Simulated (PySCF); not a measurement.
# From one method to the next for CdN (quartet), part 2 of 3

Earlier steps stand in the parts before.

### Step 4. CASCI

Edit 2 changes step after the SCF: nevpt2 → casci; active space: 3 electrons in 4 orbitals → 7 electrons in 8 orbitals.

Input file input.py:

```python
from pyscf import gto, scf, mcscf

mol = gto.M(
    atom='Cd 0 0 0; N 0 0 1.952',
    basis='crenbl',
    ecp={'Cd': 'crenbl', 'N': 'crenbl'},
    charge=0,
    spin=3,
    verbose=4,
)
mf = scf.ROHF(mol)
mf.kernel()
mc = mcscf.CASCI(mf, 8, 7)
mc.kernel()
mc.analyze()
mf.dip_moment()
print('orbital energies (hartree):', mf.mo_energy[..., max(0, mol.nelec[1]-3):mol.nelec[0]+3].round(4))
```

Started as:

```console
OMP_NUM_THREADS=1 python input.py
```

Output:

```text
[... 36 set-up lines left out, the same as in an earlier log ...]
init E= -140.948939003683
  HOMO = -0.43147205328621  LUMO = -0.197174332494824  gap/eV = 6.37557
cycle= 1 E= -174.854067982831  delta_E= -33.9  |g|= 2.41  |ddm|= 6.82
  HOMO = -0.110192565456207  LUMO = 0.095576945108052  gap/eV = 5.59927
cycle= 2 E= -173.116700027175  delta_E= 1.74  |g|= 3.06  |ddm|= 3.12

WARN: HOMO 0.0516060560408507 >= LUMO -0.0890111388551196

cycle= 3 E= -173.782070618922  delta_E= -0.665  |g|=  1.3  |ddm|= 2.79
  HOMO = -0.248653982978377  LUMO = 0.0116627672625592  gap/eV = 7.08358
cycle= 4 E= -175.367407033936  delta_E= -1.59  |g|= 0.548  |ddm|= 2.21
  HOMO = -0.162378531057358  LUMO = 0.0316756049876625  gap/eV = 5.28048
cycle= 5 E= -175.461904095899  delta_E= -0.0945  |g|= 0.216  |ddm|= 0.478
  HOMO = -0.142832556878518  LUMO = 0.0534702279412891  gap/eV = 5.34167
cycle= 6 E= -175.481086468115  delta_E= -0.0192  |g|= 0.112  |ddm|= 0.316
  HOMO = -0.131679186498631  LUMO = 0.0548333082567931  gap/eV = 5.07526
cycle= 7 E= -175.487457849067  delta_E= -0.00637  |g|= 0.0215  |ddm|= 0.23
  HOMO = -0.129810992197024  LUMO = 0.0587549354000164  gap/eV = 5.13114
cycle= 8 E= -175.487840068451  delta_E= -0.000382  |g|= 0.0236  |ddm|= 0.0764
  HOMO = -0.127085237780264  LUMO = 0.058195339892978  gap/eV = 5.04174
cycle= 9 E= -175.488334003373  delta_E= -0.000494  |g|= 0.0028  |ddm|= 0.0544
  HOMO = -0.126792139717086  LUMO = 0.0580314437907112  gap/eV = 5.02931
cycle= 10 E= -175.488353388571  delta_E= -1.94e-05  |g|= 0.00115  |ddm|= 0.0136
  HOMO = -0.126746788127299  LUMO = 0.0580765124911142  gap/eV = 5.02930
cycle= 11 E= -175.488359077384  delta_E= -5.69e-06  |g|= 0.000428  |ddm|= 0.00853
  HOMO = -0.126788741497972  LUMO = 0.0580373258333851  gap/eV = 5.02937
cycle= 12 E= -175.488360062763  delta_E= -9.85e-07  |g|= 0.000197  |ddm|= 0.00408
  HOMO = -0.126799947708284  LUMO = 0.0580353551341967  gap/eV = 5.02962
cycle= 13 E= -175.488360183321  delta_E= -1.21e-07  |g|= 7.88e-05  |ddm|= 0.00137
  HOMO = -0.126801945946987  LUMO = 0.0580403756973062  gap/eV = 5.02982
cycle= 14 E= -175.488360201862  delta_E= -1.85e-08  |g|= 2.57e-05  |ddm|= 0.000526
  HOMO = -0.126804521648071  LUMO = 0.0580401355752263  gap/eV = 5.02988
cycle= 15 E= -175.488360203398  delta_E= -1.54e-09  |g|= 6.58e-06  |ddm|= 0.000177
  HOMO = -0.126804381166058  LUMO = 0.0580409665210502  gap/eV = 5.02990
cycle= 16 E= -175.488360203442  delta_E= -4.39e-11  |g|= 3.33e-06  |ddm|= 2.57e-05
  HOMO = -0.126804212662734  LUMO = 0.0580404092973945  gap/eV = 5.02988
Extra cycle  E= -175.488360203448  delta_E= -5.71e-12  |g|= 3.23e-06  |ddm|= 1.55e-05
converged SCF energy = -175.488360203448

******** <class 'pyscf.mcscf.casci.CASCI'> ********
CAS (5e+2e, 8o), ncore = 9, nvir = 39
natorb = False
canonicalization = True
sorting_mo_energy = False
******** <class 'pyscf.fci.direct_spin1.FCISolver'> ********
max. cycles = 200
conv_tol = 1e-08
davidson only = False
linear dependence = 1e-12
level shift = 0.001
max iter space = 12
nroots = 1
pspace_size = 400
spin = None
Density matrix diagonal elements [1.99953023 1.98806675 0.99938701 0.99938702 0.99942146 0.00514328
 0.00514329 0.00392094]
CASCI converged
CASCI E = -175.492609721575  E(CI) = -11.2530631636628  S^2 = 3.7500000
Natural occ [1.99954867 1.98959265 0.99951334 0.99951334 0.99822868 0.00501697
 0.00501697 0.00356938]
Natural orbital (expansion on meta-Lowdin AOs) in CAS space
               #1        #2        #3        #4        #5
0 Cd 4s          0.00308  -0.01693   0.00000   0.00000  -0.01385
0 Cd 5s          0.14898  -0.52969   0.00000   0.00000  -0.75714
0 Cd 6s         -0.01029   0.05950   0.00000   0.00000  -0.08278
0 Cd 7s         -0.01555   0.04443  -0.00000   0.00000   0.00339
0 Cd 8s          0.00013   0.05400  -0.00000  -0.00000   0.03428
0 Cd 4px         0.00799  -0.00353  -0.00000  -0.00000   0.01662
0 Cd 4py        -0.00000   0.00000  -0.01843   0.00218  -0.00000
0 Cd 4pz        -0.00000   0.00000  -0.00218  -0.01843  -0.00000
0 Cd 5px        -0.00410  -0.00298  -0.00000  -0.00000   0.02313
0 Cd 5py        -0.00000   0.00000  -0.02087   0.00247  -0.00000
0 Cd 5pz        -0.00000   0.00000   0.00247   0.02087   0.00000
0 Cd 6px        -0.00279  -0.05604  -0.00000  -0.00000   0.07356
0 Cd 6py        -0.00000  -0.00000  -0.10178   0.01205  -0.00000
0 Cd 6pz        -0.00000   0.00000  -0.01205  -0.10178  -0.00000
0 Cd 7px         0.08580  -0.06011  -0.00000  -0.00000   0.33237
0 Cd 7py        -0.00000   0.00000  -0.00586   0.00069  -0.00000
0 Cd 7pz        -0.00000   0.00000  -0.00069  -0.00586  -0.00000
0 Cd 8px        -0.02544   0.06495   0.00000  -0.00000  -0.05665
0 Cd 8py         0.00000   0.00000   0.00835  -0.00099   0.00000
0 Cd 8pz         0.00000   0.00000  -0.00099  -0.00835  -0.00000
0 Cd 4dxy        0.00000  -0.00000   0.00712   0.06011   0.00000
0 Cd 4dyz        0.40024  -0.07976  -0.00000  -0.00000   0.06412
0 Cd 4dz^2       0.00000  -0.00000   0.06011  -0.00712   0.00000
0 Cd 4dxz        0.00000  -0.00000  -0.00000   0.00000   0.00000
0 Cd 4dx2-y2    -0.00000   0.00000   0.00000  -0.00000  -0.00000
0 Cd 5dxy        0.00000  -0.00000   0.01071   0.09046   0.00000
0 Cd 5dyz        0.78457  -0.17084  -0.00000  -0.00000   0.16771
0 Cd 5dz^2       0.00000  -0.00000   0.09046  -0.01071   0.00000
0 Cd 5dxz        0.00000  -0.00000   0.00000  -0.00000   0.00000
0 Cd 5dx2-y2     0.00000  -0.00000   0.00000   0.00000  -0.00000
0 Cd 6dxy        0.00000  -0.00000  -0.00073  -0.00617  -0.00000
0 Cd 6dyz       -0.07792   0.01660   0.00000  -0.00000  -0.07071
0 Cd 6dz^2       0.00000  -0.00000  -0.00617   0.00073  -0.00000
0 Cd 6dxz        0.00000   0.00000  -0.00000   0.00000   0.00000
0 Cd 6dx2-y2    -0.00000  -0.00000   0.00000   0.00000  -0.00000
0 Cd 7dxy       -0.00000   0.00000  -0.00338  -0.02858  -0.00000
0 Cd 7dyz       -0.14583   0.01606  -0.00000   0.00000   0.04168
0 Cd 7dz^2       0.00000  -0.00000   0.02858  -0.00338   0.00000
0 Cd 7dxz       -0.00000   0.00000   0.00000  -0.00000   0.00000
0 Cd 7dx2-y2    -0.00000  -0.00000  -0.00000  -0.00000  -0.00000
1 N 2s           0.31662   0.19786  -0.00000  -0.00000   0.12994
1 N 3s          -0.03562   0.04151  -0.00000  -0.00000   0.09359
1 N 4s           0.05826   0.02437  -0.00000  -0.00000   0.04654
1 N 5s           0.02482   0.05936  -0.00000  -0.00000   0.05359
1 N 2px         -0.00000   0.00000   0.97839  -0.11586   0.00000
1 N 2py         -0.00000   0.00000   0.11586   0.97839   0.00000
1 N 2pz         -0.24281  -0.78412  -0.00000  -0.00000   0.46229
1 N 3px          0.00000  -0.00000  -0.07087   0.00839  -0.00000
1 N 3py         -0.00000  -0.00000  -0.00839  -0.07087  -0.00000
1 N 3pz          0.03432   0.06142   0.00000   0.00000  -0.12269
1 N 4px          0.00000  -0.00000  -0.00013   0.00002   0.00000
1 N 4py         -0.00000  -0.00000  -0.00002  -0.00013   0.00000
1 N 4pz         -0.02443   0.00210   0.00000  -0.00000  -0.00880
1 N 5px         -0.00000   0.00000   0.00449  -0.00053   0.00000
1 N 5py          0.00000   0.00000   0.00053   0.00449   0.00000
1 N 5pz         -0.00336  -0.00493  -0.00000  -0.00000   0.01088
               #6        #7        #8
0 Cd 4s         -0.00000  -0.00000  -0.00202
0 Cd 5s         -0.00000   0.00000  -0.19429
0 Cd 6s         -0.00000   0.00000  -0.14276
0 Cd 7s         -0.00000   0.00000  -0.05558
0 Cd 8s          0.00000  -0.00000   0.02726
0 Cd 4px         0.00000  -0.00000   0.00685
0 Cd 4py        -0.03904   0.00340   0.00000
0 Cd 4pz        -0.00340  -0.03904  -0.00000
0 Cd 5px        -0.00000   0.00000  -0.22318
0 Cd 5py         0.00951  -0.00083  -0.00000
0 Cd 5pz        -0.00083  -0.00951  -0.00000
0 Cd 6px         0.00000  -0.00000   0.09625
0 Cd 6py        -0.90602   0.07893   0.00000
0 Cd 6pz        -0.07893  -0.90602  -0.00000
0 Cd 7px        -0.00000   0.00000  -0.71441
0 Cd 7py         0.33930  -0.02956  -0.00000
0 Cd 7pz         0.02956   0.33930   0.00000
0 Cd 8px        -0.00000   0.00000  -0.53330
0 Cd 8py        -0.18461   0.01608   0.00000
0 Cd 8pz         0.01608   0.18461   0.00000
0 Cd 4dxy       -0.00202  -0.02313  -0.00000
0 Cd 4dyz        0.00000  -0.00000   0.07141
0 Cd 4dz^2      -0.02313   0.00202   0.00000
0 Cd 4dxz       -0.00000  -0.00000   0.00000
0 Cd 4dx2-y2    -0.00000  -0.00000  -0.00000
0 Cd 5dxy       -0.00094  -0.01080  -0.00000
0 Cd 5dyz        0.00000  -0.00000   0.06069
0 Cd 5dz^2      -0.01080   0.00094   0.00000
0 Cd 5dxz        0.00000   0.00000   0.00000
0 Cd 5dx2-y2     0.00000  -0.00000  -0.00000
0 Cd 6dxy        0.00300   0.03446   0.00000
0 Cd 6dyz        0.00000  -0.00000   0.06847
0 Cd 6dz^2       0.03446  -0.00300  -0.00000
0 Cd 6dxz        0.00000   0.00000   0.00000
0 Cd 6dx2-y2     0.00000   0.00000  -0.00000
0 Cd 7dxy        0.00439   0.05038   0.00000
0 Cd 7dyz       -0.00000   0.00000  -0.12588
0 Cd 7dz^2      -0.05038   0.00439   0.00000
0 Cd 7dxz        0.00000   0.00000   0.00000
0 Cd 7dx2-y2    -0.00000  -0.00000  -0.00000
1 N 2s           0.00000  -0.00000   0.04044
1 N 3s          -0.00000   0.00000  -0.11954
1 N 4s          -0.00000   0.00000  -0.14670
1 N 5s           0.00000  -0.00000   0.07648
1 N 2px         -0.09189   0.00801   0.00000
1 N 2py         -0.00801  -0.09189  -0.00000
1 N 2pz          0.00000  -0.00000   0.10727
1 N 3px         -0.06540   0.00570   0.00000
1 N 3py         -0.00570  -0.06540  -0.00000
1 N 3pz          0.00000   0.00000   0.00072
1 N 4px         -0.05820   0.00507   0.00000
1 N 4py         -0.00507  -0.05820  -0.00000
1 N 4pz          0.00000  -0.00000  -0.00123
1 N 5px          0.01715  -0.00149  -0.00000
1 N 5py          0.00149   0.01715   0.00000
1 N 5pz         -0.00000   0.00000  -0.00058
<mo_coeff-mcscf|mo_coeff-hf>  1      1        0.99999933
<mo_coeff-mcscf|mo_coeff-hf>  2      4        0.99999921
<mo_coeff-mcscf|mo_coeff-hf>  3      2        0.99999980
<mo_coeff-mcscf|mo_coeff-hf>  4      3        0.99999980
<mo_coeff-mcscf|mo_coeff-hf>  5      5        0.99999988
<mo_coeff-mcscf|mo_coeff-hf>  6      8        0.99999981
<mo_coeff-mcscf|mo_coeff-hf>  7      9        0.99999981
<mo_coeff-mcscf|mo_coeff-hf>  8      6        0.99999852
<mo_coeff-mcscf|mo_coeff-hf>  9      7        0.99999852
<mo_coeff-mcscf|mo_coeff-hf>  10     10       1.00000000
<mo_coeff-mcscf|mo_coeff-hf>  11     11       1.00000000
<mo_coeff-mcscf|mo_coeff-hf>  12     12       1.00000000
<mo_coeff-mcscf|mo_coeff-hf>  13     13       1.00000000
<mo_coeff-mcscf|mo_coeff-hf>  14     14       1.00000000
<mo_coeff-mcscf|mo_coeff-hf>  15     15       1.00000000
<mo_coeff-mcscf|mo_coeff-hf>  16     16       1.00000000
<mo_coeff-mcscf|mo_coeff-hf>  17     17       1.00000000
<mo_coeff-mcscf|mo_coeff-hf>  18     18       0.99999071
<mo_coeff-mcscf|mo_coeff-hf>  19     20       0.99999427
<mo_coeff-mcscf|mo_coeff-hf>  20     19       0.99999427
<mo_coeff-mcscf|mo_coeff-hf>  21     21       0.99996771
<mo_coeff-mcscf|mo_coeff-hf>  22     22       0.99995402
<mo_coeff-mcscf|mo_coeff-hf>  23     23       0.96999490
<mo_coeff-mcscf|mo_coeff-hf>  24     24       0.96999490
<mo_coeff-mcscf|mo_coeff-hf>  25     25       0.99893439
<mo_coeff-mcscf|mo_coeff-hf>  26     26       0.99893438
<mo_coeff-mcscf|mo_coeff-hf>  27     27       0.99893803
<mo_coeff-mcscf|mo_coeff-hf>  28     28       0.99893802
<mo_coeff-mcscf|mo_coeff-hf>  29     29       0.99988285
<mo_coeff-mcscf|mo_coeff-hf>  30     30       0.99988405
<mo_coeff-mcscf|mo_coeff-hf>  31     31       0.99998417
<mo_coeff-mcscf|mo_coeff-hf>  32     32       0.99996690
<mo_coeff-mcscf|mo_coeff-hf>  33     33       0.99999579
<mo_coeff-mcscf|mo_coeff-hf>  34     34       0.99999579
<mo_coeff-mcscf|mo_coeff-hf>  35     35       0.99993831
<mo_coeff-mcscf|mo_coeff-hf>  36     36       0.98398972
<mo_coeff-mcscf|mo_coeff-hf>  37     37       0.98398972
<mo_coeff-mcscf|mo_coeff-hf>  38     38       0.99999230
<mo_coeff-mcscf|mo_coeff-hf>  39     39       0.99999230
<mo_coeff-mcscf|mo_coeff-hf>  40     40       0.99993749
<mo_coeff-mcscf|mo_coeff-hf>  41     41       0.99999539
<mo_coeff-mcscf|mo_coeff-hf>  42     42       0.99999539
<mo_coeff-mcscf|mo_coeff-hf>  43     43       0.99995578
<mo_coeff-mcscf|mo_coeff-hf>  44     44       0.99741000
<mo_coeff-mcscf|mo_coeff-hf>  45     45       0.99741000
<mo_coeff-mcscf|mo_coeff-hf>  46     46       1.00000000
<mo_coeff-mcscf|mo_coeff-hf>  47     47       1.00000000
<mo_coeff-mcscf|mo_coeff-hf>  48     48       0.99999998
<mo_coeff-mcscf|mo_coeff-hf>  49     49       0.99999998
<mo_coeff-mcscf|mo_coeff-hf>  50     50       0.99999998
<mo_coeff-mcscf|mo_coeff-hf>  51     51       0.99999998
<mo_coeff-mcscf|mo_coeff-hf>  52     52       1.00000000
<mo_coeff-mcscf|mo_coeff-hf>  53     53       1.00000000
<mo_coeff-mcscf|mo_coeff-hf>  54     54       1.00000000
<mo_coeff-mcscf|mo_coeff-hf>  55     55       0.99999999
<mo_coeff-mcscf|mo_coeff-hf>  56     56       0.99999999
** Largest CI components **
  [alpha occ-orbitals] [beta occ-orbitals]            CI coefficient
  [0 1 2 3 4]          [0 1]                           0.993950530674
 ** Mulliken pop on meta-lowdin orthogonal AOs  **
 ** Mulliken pop  **
pop of  0 Cd 4s           1.79534
pop of  0 Cd 5s           1.25909
pop of  0 Cd 6s           0.01493
pop of  0 Cd 7s           0.04757
pop of  0 Cd 8s           0.16918
pop of  0 Cd 4px          0.01628
pop of  0 Cd 4py          0.29398
pop of  0 Cd 4pz          0.29398
pop of  0 Cd 5px          0.15193
pop of  0 Cd 5py          1.69705
pop of  0 Cd 5pz          1.69705
pop of  0 Cd 6px          1.78134
pop of  0 Cd 6py          0.01548
pop of  0 Cd 6pz          0.01548
pop of  0 Cd 7px          0.13899
pop of  0 Cd 7py          0.00330
pop of  0 Cd 7pz          0.00330
pop of  0 Cd 8px          0.01440
pop of  0 Cd 8py          0.00395
pop of  0 Cd 8pz          0.00395
pop of  0 Cd 4dxy         0.37288
pop of  0 Cd 4dyz         0.36908
pop of  0 Cd 4dz^2        0.37288
pop of  0 Cd 4dxz         0.37088
pop of  0 Cd 4dx2-y2      1.97510
pop of  0 Cd 5dxy         1.54652
pop of  0 Cd 5dyz         1.47481
pop of  0 Cd 5dz^2        1.54652
pop of  0 Cd 5dxz         1.56964
pop of  0 Cd 5dx2-y2      0.00483
pop of  0 Cd 6dxy         0.02861
pop of  0 Cd 6dyz         0.02170
pop of  0 Cd 6dz^2        0.02861
pop of  0 Cd 6dxz         0.03313
pop of  0 Cd 6dx2-y2      0.00208
pop of  0 Cd 7dxy         0.03322
pop of  0 Cd 7dyz         0.05033
pop of  0 Cd 7dz^2        0.03322
pop of  0 Cd 7dxz         0.02635
pop of  0 Cd 7dx2-y2      0.01799
pop of  1 N 2s            1.90722
pop of  1 N 3s            0.02787
pop of  1 N 4s            0.01249
pop of  1 N 5s            0.06035
pop of  1 N 2px           0.99462
pop of  1 N 2py           0.99462
pop of  1 N 2pz           1.62660
pop of  1 N 3px           0.01364
pop of  1 N 3py           0.01364
pop of  1 N 3pz           0.04627
pop of  1 N 4px           0.00103
pop of  1 N 4py           0.00103
pop of  1 N 4pz           0.00444
pop of  1 N 5px           0.00025
pop of  1 N 5py           0.00025
pop of  1 N 5pz           0.00073
 ** Mulliken atomic charges  **
charge of    0Cd =      0.70505
charge of    1N =     -0.70505
Mulliken spin population analysis on meta-Lowdin AOs:
 ** Mulliken pop on meta-lowdin orthogonal AOs  **
 ** Mulliken pop  **
pop of  0 Cd 4s           0.00019
pop of  0 Cd 5s           0.55863
pop of  0 Cd 6s           0.00760
pop of  0 Cd 7s           0.00025
pop of  0 Cd 8s           0.00105
pop of  0 Cd 4px          0.00028
pop of  0 Cd 4py          0.00034
pop of  0 Cd 4pz          0.00034
pop of  0 Cd 5px          0.00060
pop of  0 Cd 5py          0.00044
pop of  0 Cd 5pz          0.00044
pop of  0 Cd 6px          0.00587
pop of  0 Cd 6py          0.01186
pop of  0 Cd 6pz          0.01186
pop of  0 Cd 7px          0.10718
pop of  0 Cd 7py          0.00028
pop of  0 Cd 7pz          0.00028
pop of  0 Cd 8px          0.00689
pop of  0 Cd 8py          0.00015
pop of  0 Cd 8pz          0.00015
pop of  0 Cd 4dxy         0.00366
pop of  0 Cd 4dyz         0.00483
pop of  0 Cd 4dz^2        0.00366
pop of  0 Cd 4dxz         0.00000
pop of  0 Cd 4dx2-y2      0.00000
pop of  0 Cd 5dxy         0.00828
pop of  0 Cd 5dyz         0.02954
pop of  0 Cd 5dz^2        0.00828
pop of  0 Cd 5dxz         0.00000
pop of  0 Cd 5dx2-y2      0.00000
pop of  0 Cd 6dxy         0.00004
pop of  0 Cd 6dyz         0.00486
pop of  0 Cd 6dz^2        0.00004
pop of  0 Cd 6dxz         0.00000
pop of  0 Cd 6dx2-y2      0.00000
pop of  0 Cd 7dxy         0.00084
pop of  0 Cd 7dyz         0.00203
pop of  0 Cd 7dz^2        0.00084
pop of  0 Cd 7dxz        -0.00000
pop of  0 Cd 7dx2-y2      0.00000
pop of  1 N 2s            0.01639
pop of  1 N 3s            0.00918
pop of  1 N 4s            0.00248
pop of  1 N 5s            0.00248
pop of  1 N 2px           0.96893
pop of  1 N 2py           0.96893
pop of  1 N 2pz           0.22469
pop of  1 N 3px           0.00508
pop of  1 N 3py           0.00508
pop of  1 N 3pz           0.01495
pop of  1 N 4px           0.00001
pop of  1 N 4py           0.00001
pop of  1 N 4pz           0.00008
pop of  1 N 5px           0.00002
pop of  1 N 5py           0.00002
pop of  1 N 5pz           0.00012
 ** Mulliken atomic charges  **
charge of    0Cd =     19.21843
charge of    1N =      2.78157
spop of 0 Cd 4s         0.00019
spop of 0 Cd 5s         0.55863
spop of 0 Cd 6s         0.00760
spop of 0 Cd 7s         0.00025
spop of 0 Cd 8s         0.00105
spop of 0 Cd 4px        0.00028
spop of 0 Cd 4py        0.00034
spop of 0 Cd 4pz        0.00034
spop of 0 Cd 5px        0.00060
spop of 0 Cd 5py        0.00044
spop of 0 Cd 5pz        0.00044
spop of 0 Cd 6px        0.00587
spop of 0 Cd 6py        0.01186
spop of 0 Cd 6pz        0.01186
spop of 0 Cd 7px        0.10718
spop of 0 Cd 7py        0.00028
spop of 0 Cd 7pz        0.00028
spop of 0 Cd 8px        0.00689
spop of 0 Cd 8py        0.00015
spop of 0 Cd 8pz        0.00015
spop of 0 Cd 4dxy       0.00366
spop of 0 Cd 4dyz       0.00483
spop of 0 Cd 4dz^2      0.00366
spop of 0 Cd 4dxz       0.00000
spop of 0 Cd 4dx2-y2    0.00000
spop of 0 Cd 5dxy       0.00828
spop of 0 Cd 5dyz       0.02954
spop of 0 Cd 5dz^2      0.00828
spop of 0 Cd 5dxz       0.00000
spop of 0 Cd 5dx2-y2    0.00000
spop of 0 Cd 6dxy       0.00004
spop of 0 Cd 6dyz       0.00486
spop of 0 Cd 6dz^2      0.00004
spop of 0 Cd 6dxz       0.00000
spop of 0 Cd 6dx2-y2    0.00000
spop of 0 Cd 7dxy       0.00084
spop of 0 Cd 7dyz       0.00203
spop of 0 Cd 7dz^2      0.00084
spop of 0 Cd 7dxz      -0.00000
spop of 0 Cd 7dx2-y2    0.00000
spop of 1 N 2s          0.01639
spop of 1 N 3s          0.00918
spop of 1 N 4s          0.00248
spop of 1 N 5s          0.00248
spop of 1 N 2px         0.96893
spop of 1 N 2py         0.96893
spop of 1 N 2pz         0.22469
spop of 1 N 3px         0.00508
spop of 1 N 3py         0.00508
spop of 1 N 3pz         0.01495
spop of 1 N 4px         0.00001
spop of 1 N 4py         0.00001
spop of 1 N 4pz         0.00008
spop of 1 N 5px         0.00002
spop of 1 N 5py         0.00002
spop of 1 N 5pz         0.00012
Mulliken atomic spins:
spin of  0Cd =      0.78157
spin of  1N =      2.21843
Dipole moment(X, Y, Z, Debye):  0.00000, -0.00000, -2.32946
orbital energies (hartree): [-0.7621 -0.736  -0.3953 -0.1457 -0.1457 -0.1268  0.058   0.058   0.1061]
```

Wall time 2.2 s (1 thread of Arm Neoverse N1, shared host).

Outcome: E(SCF) = -175.488360 Eh (no change), E(CAS) − E(SCF) = -0.00425 Eh, μ = 2.33 D (of the SCF density).

Natural occupations of the active orbitals: 2.00, 1.99, 1.00, 1.00, 1.00, 0.01, 0.01, 0.00. All lie within 0.1 of a whole number.

(Part 2 of 3 ends here.)
